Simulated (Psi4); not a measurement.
**GaHClO (SMILES [O][GaH][Cl]): U-revPBE/def2-SVPD**

Aim: the vertical doublet–quartet gap of GaHClO at U-revPBE/def2-SVPD, from 2 runs. 

The results are computed with Psi4 1.11.

## 1. The system as given

GaHClO has 4 atoms, charge 0, and is taken as a doublet. As SMILES, `[O][GaH][Cl]`. Geometry: relaxed at PBE0-D4/def2-TZVP.

Bond lengths: O1–Ga2 1.796 Å, Ga2–Cl3 2.128 Å, Ga2–H4 1.543 Å. Angles: O1–Ga2–Cl3 112.7°, O1–Ga2–H4 122.7°, Cl3–Ga2–H4 124.6°.

## 2. A single-point energy at U-revPBE/def2-SVPD

Contents of input.json:

```json
{
  "schema_name": "qcschema_input",
  "schema_version": 1,
  "molecule": {
    "schema_name": "qcschema_molecule",
    "schema_version": 2,
    "symbols": ["O", "Ga", "Cl", "H"],
    "geometry": [-3.28774551, -0.22242076, -0.40099988, 0.05839254, 0.27268748, -0.11565124, 1.98553524, -2.94287049, 1.33943788, 1.34869754, 2.77884227, -0.86114819],
    "molecular_charge": 0,
    "molecular_multiplicity": 2,
    "fix_symmetry": "c1",
    "fix_com": true,
    "fix_orientation": true
  },
  "driver": "energy",
  "model": {
    "method": "revpbe",
    "basis": "def2-SVPD"
  },
  "keywords": {
    "reference": "uks",
    "puream": true,
    "e_convergence": 1e-09,
    "d_convergence": 1e-08,
    "scf_type": "pk",
    "dft_radial_points": 99,
    "dft_spherical_points": 590,
    "maxiter": 100
  }
}
```

Command:

```sh
psi4 --qcschema input.json -n 1 --memory 2200MB
```

stdout:

```text
Psi4 1.11 release

   => Loading Basis Set <=

    Name: DEF2-SVPD
    Role: ORBITAL
    Keyword: BASIS

         ---------------------------------------------------------
                                   SCF
                              UKS Reference
                        1 Threads,   2098 MiB Core
         ---------------------------------------------------------

  ==> Geometry <==

    Molecular point group: c1
    Full point group: C1

    Geometry (in Bohr), charge = 0, multiplicity = 2:

       Center              X                  Y                   Z               Mass
    ------------   -----------------  -----------------  -----------------  -----------------
         O           -3.287745510000    -0.222420760000    -0.400999880000    15.994914619570
         GA           0.058392540000     0.272687480000    -0.115651240000    68.925573500000
         CL           1.985535240000    -2.942870490000     1.339437880000    34.968852682000
         H            1.348697540000     2.778842270000    -0.861148190000     1.007825032230

  Running in c1 symmetry.

  Rotational constants: A =      0.46498  B =      0.10619  C =      0.08646 [cm^-1]
  Rotational constants: A =  13939.86293  B =   3183.39064  C =   2591.89672 [MHz]
  Nuclear repulsion =  240.936455086215517

  Charge       = 0
  Multiplicity = 2
  Electrons    = 57
  Nalpha       = 29
  Nbeta        = 28

  ==> Algorithm <==

  SCF Algorithm Type is PK.
  DIIS enabled.
  MOM disabled.
  Fractional occupation disabled.
  Guess Type is SAD.
  Energy threshold   = 1.00e-09
  Density threshold  = 1.00e-08
  Integral threshold = 1.00e-12

  ==> Primary Basis <==

  Basis Set: DEF2-SVPD
    Blend: DEF2-SVPD
    Number of shells: 38
    Number of basis functions: 96
    Number of Cartesian functions: 104
    Spherical Harmonics?: true
    Max angular momentum: 2

  ==> DFT Potential <==

   => LibXC <=

    Version 7.1.2

   => Composite Functional: REVPBE <=

    revPBE GGA Exchange-Correlation Functional

    Deriv               =              1
    GGA                 =           TRUE
    Meta                =          FALSE

    Exchange Hybrid     =          FALSE
    MP2 Hybrid          =          FALSE

   => Exchange Functionals <=

    1.0000   XC_GGA_X_PBE_R

   => Correlation Functionals <=

    1.0000     XC_GGA_C_PBE

   => LibXC Density Thresholds  <==

    XC_GGA_C_PBE:  1.00E-12
    XC_GGA_X_PBE_R:  1.00E-15

   => Molecular Quadrature <=

    Radial Scheme          =       TREUTLER
    Pruning Scheme         =           NONE
    Nuclear Scheme         =       TREUTLER

    Blocking Scheme        =         OCTREE
    BS radius alpha        =              1
    Pruning alpha          =              1
    Radial Points          =             99
    Spherical Points       =            590
    Total Points           =         225767
    Total Blocks           =           1734
    Max Points             =            256
    Max Functions          =             94
    Weights Tolerance      =       1.00E-15

  ==> Integral Setup <==

  Using in-core PK algorithm.
   Calculation information:
      Number of atoms:                   4
      Number of AO shells:              38
      Number of primitives:             74
      Number of atomic orbitals:       104
      Number of basis functions:        96

      Integral cutoff                 1.00e-12
      Number of threads:                 1

  Performing in-core PK
  Using 21682992 doubles for integral storage.
  We computed 255257 shell quartets total.
  Whereas there are 274911 unique shell quartets.

  ==> DiskJK: Disk-Based J/K Matrices <==

    J tasked:                  Yes
    K tasked:                   No
    wK tasked:                  No
    Memory [MiB]:             1062
    Schwarz Cutoff:          1E-12

  Cached 100.0% of DFT collocation blocks in 0.499 [GiB].

  Minimum eigenvalue in the overlap matrix is 9.7565435112E-04.
  Reciprocal condition number of the overlap matrix is 1.6618016950E-04.
    Using symmetric orthogonalization.

  ==> Pre-Iterations <==

  SCF Guess: Superposition of Atomic Densities via on-the-fly atomic UHF (no occupation information).

   -------------------------
    Irrep   Nso     Nmo
   -------------------------
     A         96      96
   -------------------------
    Total      96      96
   -------------------------

  ==> Iterations <==

                        Total Energy        Delta E     RMS |[F,P]|

   @UKS iter SAD: -2456.93129921965465   -2.45693e+03   0.00000e+00
   @UKS iter   1: -2457.67501522489374   -7.43716e-01   2.92445e-02 ADIIS/DIIS
   @UKS iter   2: -2378.98361569244253    7.86914e+01   9.16638e-02 ADIIS/DIIS
   @UKS iter   3: -2456.20363073249018   -7.72200e+01   3.89450e-02 ADIIS/DIIS
   @UKS iter   4: -2459.03689227508403   -2.83326e+00   1.52053e-02 ADIIS/DIIS
   @UKS iter   5: -2459.04412797509940   -7.23570e-03   1.52540e-02 ADIIS/DIIS
   @UKS iter   6: -2460.14163191122998   -1.09750e+00   2.61849e-03 ADIIS/DIIS
   @UKS iter   7: -2460.14656745767024   -4.93555e-03   2.55077e-03 ADIIS/DIIS
   @UKS iter   8: -2460.17955780708235   -3.29903e-02   8.04466e-04 ADIIS/DIIS
   @UKS iter   9: -2460.18277917186197   -3.22136e-03   1.63695e-04 ADIIS/DIIS
   @UKS iter  10: -2460.18293229645587   -1.53125e-04   7.10816e-05 DIIS
   @UKS iter  11: -2460.18296273016404   -3.04337e-05   1.08280e-05 DIIS
   @UKS iter  12: -2460.18296344383862   -7.13675e-07   4.24192e-06 DIIS
   @UKS iter  13: -2460.18296360109480   -1.57256e-07   1.17427e-06 DIIS
   @UKS iter  14: -2460.18296361312741   -1.20326e-08   4.06765e-07 DIIS
   @UKS iter  15: -2460.18296361391913   -7.91715e-10   1.19845e-07 DIIS
   @UKS iter  16: -2460.18296361402236   -1.03228e-10   4.51367e-08 DIIS
   @UKS iter  17: -2460.18296361403554   -1.31877e-11   2.18259e-08 DIIS
   @UKS iter  18: -2460.18296361403827   -2.72848e-12   4.89856e-09 DIIS
  Energy and wave function converged.

  ==> Post-Iterations <==

   Electrons on quadrature grid:
      Nalpha   =   28.9999988636 ; deviation = -1.136e-06
      Nbeta    =   27.9999995304 ; deviation = -4.696e-07
      Ntotal   =   56.9999983940 ; deviation = -1.606e-06

   @Spin Contamination Metric:   4.085058947E-03
   @S^2 Expected:                7.500000000E-01
   @S^2 Observed:                7.540850589E-01
   @S   Expected:                5.000000000E-01
   @S   Observed:                5.000000000E-01

    Orbital Energies [Eh]
    ---------------------

    Alpha Occupied:

       1A   -370.978797     2A   -100.675585     3A    -45.373808
       4A    -40.223346     5A    -40.220436     6A    -40.219440
       7A    -18.840187     8A     -9.196318     9A     -7.019050
      10A     -7.012463    11A     -7.011514    12A     -5.324966
      13A     -3.655818    14A     -3.648868    15A     -3.645614
      16A     -0.889322    17A     -0.801249    18A     -0.783908
      19A     -0.783003    20A     -0.781147    21A     -0.766782
      22A     -0.735417    23A     -0.434496    24A     -0.372993
      25A     -0.338215    26A     -0.325179    27A     -0.314278
      28A     -0.293918    29A     -0.292403

    Alpha Virtual:

      30A     -0.080673    31A     -0.065678    32A     -0.007542
      33A     -0.001158    34A      0.053039    35A      0.063628
      36A      0.064841    37A      0.071647    38A      0.073804
      39A      0.084391    40A      0.088357    41A      0.092293
      42A      0.119475    43A      0.140129    44A      0.169944
      45A      0.171998    46A      0.172301    47A      0.202933
      48A      0.211929    49A      0.229321    50A      0.245210
      51A      0.254731    52A      0.265050    53A      0.275353
      54A      0.296113    55A      0.308665    56A      0.342862
      57A      0.352931    58A      0.421615    59A      0.443844
      60A      0.459688    61A      0.461844    62A      0.472904
      63A      0.570211    64A      0.576044    65A      0.602437
      66A      0.629516    67A      0.655081    68A      0.674361
      69A      0.705905    70A      0.771348    71A      0.839697
      72A      0.905577    73A      0.910638    74A      0.929284
      75A      0.955217    76A      0.994643    77A      1.052709
      78A      1.062778    79A      1.111388    80A      1.221669
      81A      1.340538    82A      1.351663    83A      1.574637
      84A      1.605542    85A      1.706554    86A      1.834314
      87A      2.023742    88A      2.043620    89A      2.066277
      90A      2.161996    91A      2.365186    92A      2.651265
      93A      2.655448    94A      2.692173    95A      2.712652
      96A      2.973345

    Beta Occupied:

       1A   -370.978876     2A   -100.675341     3A    -45.373444
       4A    -40.223285     5A    -40.220110     6A    -40.219135
       7A    -18.819232     8A     -9.196102     9A     -7.018462
      10A     -7.012326    11A     -7.011276    12A     -5.324510
      13A     -3.655721    14A     -3.648327    15A     -3.645011
      16A     -0.844381    17A     -0.800564    18A     -0.783935
      19A     -0.782188    20A     -0.781129    21A     -0.756052
      22A     -0.731433    23A     -0.429830    24A     -0.344946
      25A     -0.323497    26A     -0.310485    27A     -0.287342
      28A     -0.275004

    Beta Virtual:

      29A     -0.231415    30A     -0.080064    31A     -0.061864
      32A     -0.004598    33A      0.001347    34A      0.053532
      35A      0.064989    36A      0.066556    37A      0.072900
      38A      0.074417    39A      0.088851    40A      0.089870
      41A      0.096354    42A      0.120739    43A      0.142231
      44A      0.171182    45A      0.173610    46A      0.178854
      47A      0.205123    48A      0.212533    49A      0.229693
      50A      0.248252    51A      0.256730    52A      0.264962
      53A      0.276313    54A      0.301849    55A      0.308538
      56A      0.348622    57A      0.357094    58A      0.430174
      59A      0.446912    60A      0.460104    61A      0.465612
      62A      0.482374    63A      0.576787    64A      0.580683
      65A      0.606226    66A      0.636500    67A      0.660494
      68A      0.675245    69A      0.712403    70A      0.773398
      71A      0.844694    72A      0.906307    73A      0.911647
      74A      0.930793    75A      0.980625    76A      0.994989
      77A      1.064091    78A      1.066370    79A      1.127501
      80A      1.266565    81A      1.349852    82A      1.380874
      83A      1.595518    84A      1.609145    85A      1.711029
      86A      1.837861    87A      2.022246    88A      2.049628
      89A      2.065200    90A      2.163617    91A      2.366670
      92A      2.725399    93A      2.726089    94A      2.747062
      95A      2.765785    96A      3.005227

    Final Occupation by Irrep:
              A
    DOCC [    28 ]
    SOCC [     1 ]
    NA   [    29 ]
    NB   [    28 ]

  @UKS Final Energy: -2460.18296361403827

   => Energetics <=

    Nuclear Repulsion Energy =            240.9364550862155170
    One-Electron Energy =               -3901.8389200126439391
    Two-Electron Energy =                1312.6403876650872462
    DFT Exchange-Correlation Energy =    -111.9208863526975364
    Empirical Dispersion Energy =           0.0000000000000000
    VV10 Nonlocal Energy =                  0.0000000000000000
    Total Energy =                      -2460.1829636140382718

  UHF NO Occupations:
  HONO-2 :   27  A 1.9993936
  HONO-1 :   28  A 1.9991598
  HONO-0 :   29  A 1.0000000
  LUNO+0 :   30  A 0.0008402
  LUNO+1 :   31  A 0.0006064
  LUNO+2 :   32  A 0.0003890
  LUNO+3 :   33  A 0.0001987

Computation Completed

Properties will be evaluated at   0.000000,   0.000000,   0.000000 [a0]

Properties computed using the SCF density matrix

 Multipole Moments:

 ------------------------------------------------------------------------------------
     Multipole            Electronic (a.u.)      Nuclear  (a.u.)        Total (a.u.)
 ------------------------------------------------------------------------------------

 L = 1.  Multiply by 2.5417464519 to convert [e a0] to [Debye]
 Dipole X            :        -10.1314258           10.6110013            0.4795755
 Dipole Y            :         41.1980023          -40.5760103            0.6219921
 Dipole Z            :        -15.2781026           15.1161083           -0.1619943
 Magnitude           :                                                    0.8019407

 ------------------------------------------------------------------------------------

	total time  =         22 seconds =       0.37 minutes

    Psi4 run time: 0:00:22.02
```

The result, in JSON:

```text
{
 "driver": "energy",
 "model": {
  "method": "revpbe",
  "basis": "def2-SVPD"
 },
 "success": true,
 "return_result": -2460.1829636140383,
 "properties": {
  "calcinfo_nbasis": 96,
  "calcinfo_nmo": 96,
  "calcinfo_nalpha": 29,
  "calcinfo_nbeta": 28,
  "calcinfo_natom": 4,
  "nuclear_repulsion_energy": 240.93645508621552,
  "return_energy": -2460.1829636140383,
  "scf_one_electron_energy": -3901.838920012644,
  "scf_two_electron_energy": 1312.6403876650872,
  "scf_xc_energy": -111.92088635269754,
  "scf_dipole_moment": [0.4795754885196928, 0.621992050120987, -0.16199426237654713],
  "scf_total_energy": -2460.1829636140383,
  "scf_iterations": 18
 }
}
```

Run time: 24 s. Hardware: 1 thread of Intel Xeon Platinum 8259CL at 2.50GHz (Skylake/Cascade Lake), shared host; peak memory 0.91 GiB.

(Continued in part 2 of 2.)
